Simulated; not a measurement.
# ZnSeO3: one candidate of a structure search

Aim: relax a trial structure of ZnSeO3 and see where it ends.

Program: an electronic-structure code. Level of theory: DFT PBE, scalar-relativistic, plane waves, PAW. These are calculated values, not measurements.

### Step 1. Starting point

The structure is trigonal, space group R-3m (No. 166). Conventional cell: a = 5.584 Å, b = 5.584 Å, c = 6.910 Å, α = 90.00°, β = 90.00°, γ = 120.00°. Around Zn (site symmetry -3m) lie 6 O at 1.98 Å. Around Se (site symmetry -3m) lie 12 O at 2.79 to 2.81 Å. O (site symmetry 2/m) is surrounded by 2 Zn at 1.98 Å.

As a file:

```cif
data_structure
_symmetry_space_group_name_H-M 'P 1'
_symmetry_Int_Tables_number 1
_cell_length_a 3.9620
_cell_length_b 3.9620
_cell_length_c 3.9620
_cell_angle_alpha 89.600
_cell_angle_beta 89.600
_cell_angle_gamma 89.600
_cell_volume 62.19
loop_
_atom_site_label
_atom_site_type_symbol
_atom_site_fract_x
_atom_site_fract_y
_atom_site_fract_z
_atom_site_occupancy
Zn1 Zn 0.50000 0.50000 0.50000 1
Se1 Se 0.00000 0.00000 0.00000 1
O1 O 0.00000 0.50000 0.50000 1
O2 O 0.50000 0.00000 0.50000 1
O3 O 0.50000 0.50000 0.00000 1
```

Recipe of the guess: species swapped into a database cell of FeBiO3 (R-3m, No. 166), with Zn on the Fe sites and Se on the Bi sites. The dimensions are guesses.

### Step 2. The guess as it stands, on a coarse mesh

Contents of input.yaml:

```yaml
crystal:
  lattice:
    - [2.79177976, 1.6118348, 2.30339261]
    - [-2.79177976, 1.6118348, 2.30339261]
    - [0.0, -3.22366959, 2.30339261]
  atoms:
    - { symbol: Zn, position: [0.5, 0.5, 0.5] }
    - { symbol: Se, position: [0.0, 0.0, 0.0] }
    - { symbol: O, position: [0.0, 0.5, 0.5] }
    - { symbol: O, position: [0.5, 0.0, 0.5] }
    - { symbol: O, position: [0.5, 0.5, 0.0] }
basis:
  ecutwfc: 420
kpoints:
  mp_grid: { grid: [6, 6, 6] }
hamiltonian:
  xc: pbe
scf:
  occupations: { method: gaussian, width: 0.1 }
  lower_state_search: "off"
output:
  forces: true
  stress: true
  eigenvalues: true
```

Launch:

```
> dft run input.yaml --threads 1 --pin off --max-ram 2560MiB --backend cpu --events-out ev --progress --plain --runs-dir out
```

The log of the run, cut to the lines that bear on the results:

```text
Warning: RAYON_NUM_THREADS=1 ignored (pool sized by the plan → 1); use --threads N
[...]
Pseudopotentials: kind: paw
Pseudopotential: Zn, paw, valence charge 12, recommended cutoff 420 eV (normal), Zn.paw
Pseudopotential: Se, paw, valence charge 16, recommended cutoff 420 eV (normal), Se.paw
Pseudopotential: O, paw, valence charge 6, recommended cutoff 420 eV (normal), O.paw
Functional definition: PBE
[...]
Crystal: 5 atoms, lattice volume = 62.190 Å³
Basis set: ecut = 420 eV, 1219 PW (Γ), exchange–correlation on 54×54×54 points (8 copies of the dense FFT grid, shifted against one another)
Bands: 28, of which v1, the nominal top of the filled ones, is band 23 counted from 1 (22 counted from 0)
Symmetry: 12 space group operations
[...]
SCF converged after 8 iterations
Free energy (F): -10481.812416 eV
[...]
E sigma→0 (E₀):  -10481.798157 eV
Entropy (-TS):   -0.028519 eV (-5.704 meV/atom)
Fermi energy:    6.966424 eV
[...]
--- Forces (eV/Å), atoms counted from 1 ---
  atom   1  Zn    -0.00000000     0.00000000     0.00000000
  atom   2  Se    -0.00000000     0.00000000    -0.00000000
  atom   3  O     -0.00000000     0.00000000     0.00000000
  atom   4  O     -0.00000000    -0.00000000    -0.00000000
  atom   5  O     -0.00000000     0.00000000     0.00000000
[...]
--- Stress (GPa, compression-positive) ---
       -9.545579      -0.000000      -0.000000
       -0.000000      -9.545579      -0.000000
       -0.000000      -0.000000      -9.979032
  P = ⅓ Tr σ = -9.6901 GPa (-96.901 kbar)
--- Band table (eV; the first three rows and the last of 32) ---
[... band rows left out ...]
[...]
```

It took 7.1 s on 1 thread of Intel Xeon at 2.50GHz (Skylake/Cascade Lake), shared host; peak memory 0.38 GiB.

Read-out: pressure -9.7 GPa, largest force 0.00 eV/Å, gap on this mesh none (metal). A cheap, loose relaxation comes first.

### Step 3. Spin check on a coarse mesh

Edit input.yaml of step 2 so:

```diff
@@ -8,5 +8,5 @@
     - { symbol: Se, position: [0.0, 0.0, 0.0] }
-    - { symbol: O, position: [0.0, 0.5, 0.5] }
-    - { symbol: O, position: [0.5, 0.0, 0.5] }
-    - { symbol: O, position: [0.5, 0.5, 0.0] }
+    - { symbol: O, position: [0.0, 0.5, 0.5], spin: 1.0 }
+    - { symbol: O, position: [0.5, 0.0, 0.5], spin: 1.0 }
+    - { symbol: O, position: [0.5, 0.5, 0.0], spin: 1.0 }
 basis:
@@ -24 +24,4 @@
   eigenvalues: true
+  populations: true
+magnetization:
+  spin_polarized: true
```

Launch:

```
> dft run input.yaml --threads 1 --pin off --max-ram 2560MiB --backend cpu --events-out ev --progress --plain --runs-dir out
```

The log of the run, cut to the lines that bear on the results:

```text
[...]
SCF converged after 22 iterations
Magnetization: 0.3243 μB (23.1621 up, 22.8379 down)
Absolute magnetization: 0.3330 μB (∫|ρ↑−ρ↓|, with the PAW one-centre terms)
Spin contamination: 0.0093 ħ² per cell (⟨S²⟩ above its minimum at these occupations)
[...]
       -0.000000      -9.499289      -0.000000
       -0.000000      -0.000000     -10.017277
  P = ⅓ Tr σ = -9.6720 GPa (-96.720 kbar)
--- Band table (eV; the first three rows and the last of 64) ---
[...]
--- Löwdin populations: 5 sites ---
  site symbol       q [e]    m [muB]
     0     Zn     10.3219     0.0398
     1     Se     15.2456     0.0082
     2      O      6.7454     0.0927
     3      O      6.7454     0.0927
     4      O      6.7454     0.0927
  spilling = 0.004267 (of n_electrons = 46.000000)
```

It took 32 s on 1 thread of Intel Xeon at 2.50GHz (Skylake/Cascade Lake), shared host; peak memory 0.42 GiB.

Per atom:

```tsv
atom	moment in the atom's sphere (μB)	Löwdin electrons
Zn1	0.05	10.32
Se2	0.01	15.25
O3	0.08	6.75
O4	0.08	6.75
O5	0.08	6.75
```

The Löwdin counts miss 0.20 of the 46 electrons, which the atomic orbitals do not span, so they are no charges.

The same cell is solved with trial moments on O. The largest site moment that stays is 0.08 μB and the cell's total 0.32 μB. The workflow keeps spin only above 0.25 μB on a site, so the next run goes without spin, although a moment survived, so a magnetic state may lie a little lower.

[end of part 1 of 3]
